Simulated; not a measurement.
# MgAs2C (II-IV-V2 ordering on wurtzite lattice): Wannier functions and tight-binding models, part 2 of 3

Where do the localised orbitals of MgAs2C (II-IV-V2 ordering on wurtzite lattice) sit, how far are they spread, and how do the settings change that? The runs, in order: PBE, anion s p, 6×6×2; PBE, anion s p, 12×12×4; PBE, anion p, 6×6×2; PBE, all s p, disentangled, 6×6×2; r2SCAN, anion s p, 6×6×2; r2SCAN, all s p, disentangled, 6×6×2 (level, trial orbitals, Wannier mesh).

Plane waves, PAW. Earlier steps stand in the parts before.

## 4. PBE, anion p, 6×6×2

The input, input.yaml:

```yaml
crystal:
  lattice:
    - [3.0759791328, 0.0, 0.0]
    - [-1.5379895664, 2.6638760705, 0.0]
    - [0.0, 0.0, 8.7288447403]
  atoms:
    - { symbol: Mg, position: [0.3333333333, 0.6666666667, 0.0804416479] }
    - { symbol: C, position: [0.6666666667, 0.3333333333, 0.5154381519] }
    - { symbol: As, position: [0.3333333333, 0.6666666667, 0.4109542444] }
    - { symbol: As, position: [0.6666666667, 0.3333333333, 0.7431659558] }
kpoints:
  mp_grid: { grid: [9, 9, 2] }
  band_path:
    path:
      - [[0.0, 0.0, 0.0], [0.5, -4.34113486289e-18, -1.358999382423e-18], [0.3333333333333, 0.3333333333333, -9.059995882817e-19], [0.0, 0.0, 0.0], [1.136506076566e-35, -1.145268216726e-36, 0.5], [0.5, -4.298717572181e-18, 0.5], [0.3333333333333, 0.3333333333333, 0.5], [1.136506076566e-35, -1.145268216726e-36, 0.5]]
      - [[0.5, -4.298717572181e-18, 0.5], [0.5, -4.34113486289e-18, -1.358999382423e-18]]
      - [[0.3333333333333, 0.3333333333333, 0.5], [0.3333333333333, 0.3333333333333, -9.059995882817e-19]]
    npoints: 10
hamiltonian:
  xc: pbe
scf:
  occupations: { method: fermi_dirac, width: 0.02 }
  n_extra_bands: 6
output:
  forces: false
  stress: false
  eigenvalues: true
  wannier:
    kmesh: [6, 6, 2]
    projections: [{ species: C, l: p, shell: 2 }, { species: As, l: p, shell: 4 }]
    minimise: true
    write_hr: true
    conv_tol: 1.0e-08
    max_iter: 3000
```

Command:

```
$ dft run input.yaml --threads 4 --pin off --max-ram 3686MiB --backend cpu --events-out ev --progress --plain --runs-dir out
```

The program printed:

```text
Warning: RAYON_NUM_THREADS=4 ignored (pool sized by the plan → 4); use --threads N
scf.n_extra_bands = 6 over 22 filled bands (N_el = 44.0): the run solves 28 bands
Engine: dft, aarch64-unknown-linux-gnu
Pseudopotentials: kind: paw
Pseudopotential: Mg, paw, valence charge 10, recommended cutoff 420 eV (normal), Mg.paw
Pseudopotential: C, paw, valence charge 4, recommended cutoff 420 eV (normal), C.paw
Pseudopotential: As, paw, valence charge 15, recommended cutoff 420 eV (normal), As.paw
Functional definition: PBE
  parameter kappa = 0.804
  parameter beta = 0.06672455060314922
  exchange = pbe_x(kappa = kappa, mu = beta*pi^2/3)
  correlation = pbe_c(beta = beta)
Crystal: 4 atoms, lattice volume = 71.524 Å³
Basis set: ecut = 420 eV, 1385 PW (Γ)
Bands: 28, of which v1, the nominal top of the filled ones, is band 22 counted from 1 (21 counted from 0)
Symmetry: 6 space group operations
Space group: P3m1 (ITA 156), of the structure as read, at distance tolerance 4.2e-5 Å
k-points: 24 of 162 (time reversal used)
Non-local potential: Mg, projectors of the file, l = 0: 3, l = 1: 2, l = 2: 1
Non-local potential: C, projectors of the file, l = 0: 2, l = 1: 2, l = 2: 1
Non-local potential: As, projectors of the file, l = 0: 2, l = 1: 2, l = 2: 3, l = 3: 1
PAW form: soft (Blöchl's): semilocal exchange-correlation on the pseudo side does not see the compensation charge
PAW one-centre angular grid: Mg, 110 points (default); XC on 64 Gauss nodes
PAW one-centre angular grid: C, 110 points (default); XC on 64 Gauss nodes
PAW one-centre angular grid: As, 590 points (default); XC on 64 Gauss nodes
Initial density: superposition of atomic densities (neutral atoms: chi_scale 0, normalization atom), corrected by the library's trained network
Initial wavefunctions: pseudopotential atomic-orbital guess
Functional: x = pbe(κ = 0.804, μ = 0.2195149727645171), c = pbe(β = 0.06672455060314922)
SCF iter   1: F=—  HF=-11885.077215 eV  |F-HF|=—  |Δ(HF+E_count)|=         —  Δρ=4.10e-3  dr2=7.77e-2  ethr=1.77e-3  ⟨swp⟩=6.1  Hψ=2861  notcnv=0
preconditioner: auto → Kerker (q_TF=auto, 2.516 Å⁻¹)  [metal: Δε(μ)=0.012 eV  Ē_g=10.156 eV  σ=0.020 eV  W_gap=0.14  n_scr=24 (ndim 8)  ℏωp=17.6 eV  f_vac=0.000  D(μ)=2.69/eV (n_scr^D=24)]
SCF iter   2: F=—  HF=-11885.071102 eV  |F-HF|=—  |Δ(HF+E_count)|=   6.11e-3  Δρ=2.54e-3  dr2=4.05e-2  ethr=1.77e-4  ⟨swp⟩=1.2  Hψ=870  notcnv=0  defer=13
SCF iter   3: F=—  HF=-11885.065076 eV  |F-HF|=—  |Δ(HF+E_count)|=   6.03e-3  Δρ=8.18e-4  dr2=4.44e-3  ethr=9.20e-5  ⟨swp⟩=2.0  Hψ=789  notcnv=0  defer=29
SCF iter   4: F=—  HF=-11885.064257 eV  |F-HF|=—  |Δ(HF+E_count)|=   8.19e-4  Δρ=5.70e-4  dr2=6.76e-4  ethr=1.01e-5  ⟨swp⟩=2.0  Hψ=1065  notcnv=0  defer=33
SCF iter   5: F=—  HF=-11885.064139 eV  |F-HF|=—  |Δ(HF+E_count)|=   1.18e-4  Δρ=2.70e-4  dr2=8.96e-5  ethr=1.54e-6  ⟨swp⟩=2.0  Hψ=1021  notcnv=0  defer=33
SCF iter   6: F=—  HF=-11885.064133 eV  |F-HF|=—  |Δ(HF+E_count)|=   6.36e-6  Δρ=6.93e-5  dr2=4.32e-6  ethr=2.04e-7  ⟨swp⟩=2.0  Hψ=1007  notcnv=0  defer=33
SCF iter   7: F=—  HF=-11885.064134 eV  |F-HF|=—  |Δ(HF+E_count)|=   1.31e-6  Δρ=1.90e-5  dr2=3.27e-7  ethr=9.81e-9  ⟨swp⟩=2.0  Hψ=1068  notcnv=0  defer=33
SCF iter   8: F=—  HF=-11885.064134 eV  |F-HF|=—  |Δ(HF+E_count)|=   1.04e-7  Δρ=9.08e-6  dr2=1.06e-7  ethr=2.27e-10  ⟨swp⟩=8.0  Hψ=2305  notcnv=0
SCF iter   9: F=-11885.064134 eV  HF=-11885.064134 eV  |F-HF|=1.02e-8  |Δ(HF+E_count)|=   4.62e-9  Δρ=3.53e-6  dr2=2.07e-8  ethr=2.27e-10  ⟨swp⟩=3.2  Hψ=1493  notcnv=0
SCF 1 converged in 9 iterations: F = -11885.064134 eV  dr2 = 2.07e-8
NSCF: frozen V_eff on 93 k-points
NSCF: frozen V_eff on 17 k-points
the Wannier pass solved 17 of the 72 points of its mesh, and has the states at the others by symmetry: states obtained by the crystal's operations at points that were solved too leave a residual of 3.28e-13 eV (read by the count's bands and the next), within 8.33e-6 eV
NSCF: frozen V_eff on 17 k-points
the Wannier pass solved 17 of the 72 points of its mesh, and has the states at the others by symmetry: states obtained by the crystal's operations at points that were solved too leave a residual of 2.43e-13 eV (read by the count's bands and the next), within 8.33e-6 eV
SCF converged after 9 iterations
Free energy (F): -11885.064134 eV
Harris-Foulkes:  -11885.064134 eV  (|F-HF|=1.02e-8)
Internal energy: -11885.061165 eV  (E = F + TS)
E sigma→0 (E₀):  -11885.062649 eV
Entropy (-TS):   -0.002970 eV (-0.742 meV/atom)
Fermi energy:    9.608669 eV
--- Per-component energies (eV) ---
  E_band       = -828.439494
  E_kinetic    = 368.229878
  E_local      = -5632.663746  (includes V_loc(G=0)·N_el)
  E_nonlocal   = -1217.280883
  E_hartree    = 2739.377081
  E_xc         = -234.674112
  E_vxc        = -254.453822  (∫ρ·V_xc dr)
  E_paw        = -4062.095565  (= ΣΔE_a)
  E_vpaw       = 428.971200  (= ΣTr[D̂ρ^β])
  E_aug_tail   = 0.000018  (compensation charges beyond the density's cutoff)
  E_ewald      = -3845.953836
  E_smearing   = -0.002970  (= −TS)
  E_closure    = -0.000000  (closes the sum)
  Σ components = -11885.064134   (vs F -11885.064134, Δ=0.00e0)
--- Band table (eV; the first three rows and the last of 24) ---
  k-point 0: bands = ["-66.3939", "-33.1846", "-33.1114", "-33.1114", "-27.4113", "-27.4113", "-27.2931", "-27.2931", "-27.2795", "-26.7308", "-26.7308", "-26.7259", "-26.7028", "-26.7028", "-7.9914", "-3.8489", "0.9003", "5.2167", "5.6054", "7.2054", "7.2054", "11.8043", "12.6628", "13.2298", "13.2298", "14.4444", "14.4444", "14.5675"]
  k-point 1: bands = ["-66.3939", "-33.1846", "-33.1114", "-33.1114", "-27.4113", "-27.4113", "-27.2931", "-27.2931", "-27.2795", "-26.7308", "-26.7308", "-26.7259", "-26.7028", "-26.7028", "-7.9905", "-3.8649", "1.1482", "3.7352", "7.2053", "7.2053", "7.9052", "10.0789", "12.2446", "13.2296", "13.2296", "14.4430", "14.4430", "15.8250"]
  k-point 2: bands = ["-66.3935", "-33.1841", "-33.1156", "-33.1124", "-27.4119", "-27.4078", "-27.2949", "-27.2936", "-27.2772", "-26.7312", "-26.7278", "-26.7241", "-26.7040", "-26.7031", "-7.7664", "-3.6375", "1.0865", "5.3762", "5.6321", "6.1409", "6.8509", "11.4010", "12.5866", "13.1255", "13.1537", "13.8114", "14.5253", "14.8477"]
  k-point 23: bands = ["-66.3902", "-33.1795", "-33.1368", "-33.1368", "-27.4013", "-27.3921", "-27.3036", "-27.3032", "-27.2589", "-26.7176", "-26.7175", "-26.7106", "-26.7102", "-26.7102", "-3.5064", "-2.3805", "0.0926", "1.7467", "5.1723", "5.2904", "6.2147", "7.2904", "10.2409", "10.5695", "11.5802", "12.5340", "14.2650", "14.9221"]
Wannier search: line search 1 of at most 3000: gauge-dependent spread (as the search counts it) 4.6916695 Å², largest recent change 1.5e0 Å² and fall left 2.5e-2 Å² against conv_tol 1.0e-8 Å², 0 stops escaped
Wannier search: line search 100 of at most 3000: gauge-dependent spread (as the search counts it) 4.5883751 Å², largest recent change 1.9e-6 Å² and fall left 1.7e-7 Å² against conv_tol 1.0e-8 Å², 2 stops escaped
WARN: <dir> 76 periodic images of 72 elements of H(R) lie 4.88e-4 to 1.95e-3 Å beyond their element's nearest image, near the 9.77e-4 Å window within which an element is shared among its images; whether they share it moves the interpolated H(k) by 1.4e-1 eV (Frobenius norm, root mean square over the Brillouin zone); at the model's own mesh points H(k) does not change
```

Run time: 6 s. Hardware: 4 threads of Arm Neoverse V1, shared host; peak memory 0.31 GiB.

wannier.win names the bands that the functions span: combinations of 15-30 (counted from 1; 22 are filled by count, though the bands overlap). Combinations are drawn from entangled bands, so such a model needn't follow any one band.

The head of wannier.spreads.toml:

```toml
omega_i_ang2 = 20.551011199441664
omega_d_ang2 = 0.14274812293309827
omega_od_ang2 = 4.445611209717743
omega_total_ang2 = 25.139370532092506
least_projectability = 0.5674467660224631
b_vectors_match_mmn = true
n_iter = 162
converged = true
rejected_fitted_steps = 2
```

The functions (centres in Å, on-site energies from the highest level of the last filled band):

| n | x | y | z | spread (Å²) | on-site (eV) | nearest atoms | distance (Å) |
| --- | --- | --- | --- | --- | --- | --- | --- |
| 1 | 1.538 | 0.882 | 4.914 | 2.196 | -8.801 | C2 | 0.42 |
| 2 | 1.432 | 0.897 | 4.439 | 2.058 | -7.254 | C2 | 0.12 |
| 3 | 1.644 | 0.897 | 4.439 | 2.058 | -7.254 | C2 | 0.12 |
| 4 | 0.000 | 1.759 | 2.784 | 2.740 | -6.912 | As3 | 0.80 |
| 5 | 0.000 | 1.660 | 3.578 | 3.432 | -6.521 | As3 | 0.12 |
| 6 | 0.000 | 1.923 | 3.578 | 3.387 | -6.578 | As3 | 0.15 |
| 7 | 1.538 | 0.871 | 7.075 | 3.889 | -6.232 | As4 | 0.59 |
| 8 | 1.526 | 0.895 | 6.494 | 2.689 | -3.544 | As4 | 0.02 |
| 9 | 1.551 | 0.895 | 6.494 | 2.689 | -3.543 | As4 | 0.02 |

The largest hoppings ⟨m, 0|H|n, R⟩, one of each Hermitian pair (signs follow the phases of the functions):

| m | n | R | distance (Å) | t (eV) |
| --- | --- | --- | --- | --- |
| 6 | 5 | 1 1 0 | 2.85 | 2.602 |
| 6 | 5 | 0 1 0 | 2.85 | -2.600 |
| 5 | 5 | 1 0 0 | 3.08 | 2.479 |
| 3 | 2 | 1 0 0 | 2.86 | 1.697 |
| 6 | 6 | 0 1 0 | 3.08 | 1.508 |
| 6 | 6 | 1 1 0 | 3.08 | 1.506 |
| 3 | 5 | 1 0 0 | 1.84 | 1.485 |
| 2 | 5 | 0 0 0 | 1.84 | 1.484 |
| 6 | 7 | 0 1 0 | 3.85 | 1.435 |
| 8 | 8 | 0 1 0 | 3.08 | 1.397 |
| 9 | 9 | 1 1 0 | 3.08 | 1.385 |
| 6 | 6 | 1 0 0 | 3.08 | -1.368 |
| 3 | 3 | 1 1 0 | 3.08 | 1.330 |
| 2 | 2 | 0 1 0 | 3.08 | 1.329 |

Interpolated bands at the corners of the path, eV from the highest level of the last filled band (the lowest 1 left out):

| point | e2 | e3 | e4 | e5 | e6 | e7 | e8 | e9 |
| --- | --- | --- | --- | --- | --- | --- | --- | --- |
| Γ | -11.63 | -6.57 | -4.65 | -4.65 | 1.38 | 1.38 | 2.59 | 2.59 |
| M | -12.32 | -9.01 | -7.45 | -6.80 | -5.55 | -5.24 | -0.59 | 3.42 |
| K | -13.10 | -10.11 | -7.36 | -6.53 | -5.60 | -4.68 | -0.35 | 1.95 |
| Γ | -11.63 | -6.57 | -4.65 | -4.65 | 1.38 | 1.38 | 2.59 | 2.59 |
| A | -11.86 | -7.89 | -4.65 | -4.65 | 1.38 | 1.38 | 2.59 | 2.59 |
| L | -13.18 | -8.81 | -7.58 | -6.80 | -5.36 | -4.86 | -0.60 | 3.48 |
| H | -10.79 | -10.11 | -7.51 | -6.13 | -5.63 | -4.46 | -1.48 | -0.83 |
| A | -11.86 | -7.89 | -4.65 | -4.65 | 1.38 | 1.38 | 2.59 | 2.59 |
| L | -13.18 | -8.81 | -7.58 | -6.80 | -5.36 | -4.86 | -0.60 | 3.48 |
| M | -12.32 | -9.01 | -7.45 | -6.80 | -5.55 | -5.24 | -0.59 | 3.42 |
| H | -10.79 | -10.11 | -7.51 | -6.13 | -5.63 | -4.46 | -1.48 | -0.83 |
| K | -13.10 | -10.11 | -7.36 | -6.53 | -5.60 | -4.68 | -0.35 | 1.95 |

Along the path each interpolated band stays within 2.21, 2.15, 1.93, 0.91, 0.73, 1.18, 1.32, 0.86, 0.80 eV of the nearest computed level, from the lowest band up.

Misses of an eV or more mean that the model does not follow those bands.

(Part 2 of 3 ends here.)
